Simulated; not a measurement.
**SiNH4 (SMILES [NH][SiH3]) at UPBE0/def2-TZVP**

Aim: the electronic atomisation energy of SiNH4 at UPBE0/def2-TZVP, from 4 runs. 

Program for the calculation: unnamed code.

43 further runs of the same task are left out: 43 set aside as unsound or not needed.

**1. Starting point**

SiNH4 has 6 atoms, charge 0, and is taken as a doublet. SMILES: `[NH][SiH3]`. The shape is that of a PBE0-D4/def2-TZVP optimisation.

Bond lengths: N1–Si2 1.753 Å, N1–H3 1.023 Å, Si2–H4 1.491 Å, Si2–H5 1.491 Å, Si2–H6 1.481 Å. Angles: N1–Si2–H4 110.8°, N1–Si2–H5 109.1°, N1–Si2–H6 109.3°, Si2–N1–H3 111.9°, H4–Si2–H5 108.6°, H4–Si2–H6 109.5°, H5–Si2–H6 109.5°.

**2. A single-point energy at UPBE0/def2-TZVP**

Input file run.yaml:

```yaml
basis:
  gaussian:
    orbitals: def2-TZVP
crystal:
  periodic: [false, false, false]
  atoms:
    - {symbol: N, position_ang: [0.592100, -0.835200, 0.909500]}
    - {symbol: Si, position_ang: [-0.203700, 0.347600, -0.110000]}
    - {symbol: H, position_ang: [0.922800, -1.640700, 0.372700]}
    - {symbol: H, position_ang: [-1.310600, -0.282300, -0.885500]}
    - {symbol: H, position_ang: [0.789500, 0.911800, -1.068900]}
    - {symbol: H, position_ang: [-0.748100, 1.434800, 0.736200]}
magnetization:
  spin_polarized: true
  initial_magnetization: 1
hamiltonian:
  xc: {name: PBE0}
accuracy: high
output: {orbitals: {seedname: orbitals}}
```

Launch:

```bash
$ dft run run.yaml --threads 1 --pin off --max-ram 3480MiB --events-out events.jsonl --progress --plain --runs-dir runs
```

Log:

```text
Warning: RAYON_NUM_THREADS=1 ignored (pool sized by the plan → 1); use --threads N
Functional definition: PBE0
  name "PBE0"
  parameter a = 0.25
  parameter kappa = 0.804
  parameter beta = 0.06672455060314922
  exchange = (1 - a)*pbe_x(kappa = kappa, mu = beta*pi^2/3) + a*exact_x
  correlation = pbe_c(beta = beta)
1669 factors; integrals over basis functions are off by at most 3.6e-9 eV
mean field evaluation 1: about -9421.8602 eV, gradient 3.3e1 eV
mean field evaluation 2: about -9412.9425 eV, gradient 5.2e1 eV
mean field evaluation 4: about -9426.6856 eV, gradient 1.3e0 eV
mean field evaluation 8: about -9426.7182 eV, gradient 2.8e-2 eV
mean field evaluation 16: about -9426.7182 eV, gradient 1.0e-4 eV
mean field evaluation 32: about -9425.9824 eV, gradient 6.2e0 eV
mean field -9426.71819923 eV, -346.4255041627 hartree, gradient 3.0e-8 eV, S^2 0.754235; 2 other end points of the search recorded, 0 dependent functions left out
reference -9426.71820192 eV, -346.4255042615 hartree; 13, 12 occupied and 79, 80 virtual orbitals, 1669 factors
Total energy: -9426.71820192 eV, -346.4255042615 hartree
```

It took 8.7 s on 1 thread of Arm Neoverse V2, shared host; peak memory 0.3 GiB.

**3. The H atom at the same level**

Input file input.yaml:

```yaml
crystal:
  periodic: [false, false, false]
  atoms:
    - {symbol: H, position_ang: [0.000000, 0.000000, 0.000000]}
basis:
  gaussian:
    orbitals: def2-TZVP
accuracy: high
hamiltonian:
  xc: {name: PBE0}
magnetization:
  spin_polarized: true
  initial_magnetization: 1
```

Run the same way, it converges to -0.50104 Eh (log not shown).

**4. The N atom**

Input file in.yaml:

```yaml
crystal:
  periodic: [false, false, false]
  atoms:
    - {symbol: "N", position_ang: [0.000000, 0.000000, 0.000000]}
basis:
  gaussian: {orbitals: def2-TZVP}
accuracy: high
magnetization: {spin_polarized: true, initial_magnetization: 3}
hamiltonian: {xc: pbe0}
```

Run the same way, it converges to -54.54382 Eh (log not shown).

**5. The Si atom at the same level**

Input file run.yaml:

```yaml
crystal:
  periodic: [false, false, false]
  atoms:
    - {symbol: Si, position_ang: [0.000000, 0.000000, 0.000000]}
basis:
  gaussian: {orbitals: def2-TZVP}
magnetization: {spin_polarized: true, initial_magnetization: 2}
hamiltonian: {xc: pbe0}
accuracy: high
```

Run the same way, it converges to -289.24944 Eh (log not shown).

**6. What came out**

Level: UPBE0/def2-TZVP.

| quantity | value |
| --- | --- |
| molecule: total energy | -346.42550 Eh |
| molecule: HOMO energy (highest over α and β) | -8.02 eV |
| molecule: LUMO energy (lowest over α and β) | -3.40 eV |
| molecule: ⟨S²⟩ | 0.754 |
| H atom: total energy | -0.50104 Eh |
| H atom: ⟨S²⟩ | 0.750 |
| N atom: total energy | -54.54382 Eh |
| N atom: ⟨S²⟩ | 3.753 |
| Si atom: total energy | -289.24944 Eh |
| Si atom: ⟨S²⟩ | 2.006 |
| electronic atomisation energy | 17.091 eV |

What this shows: Taking the molecule apart into free atoms costs 17.09 eV (1649 kJ/mol), before zero-point energy and without spin-orbit coupling.
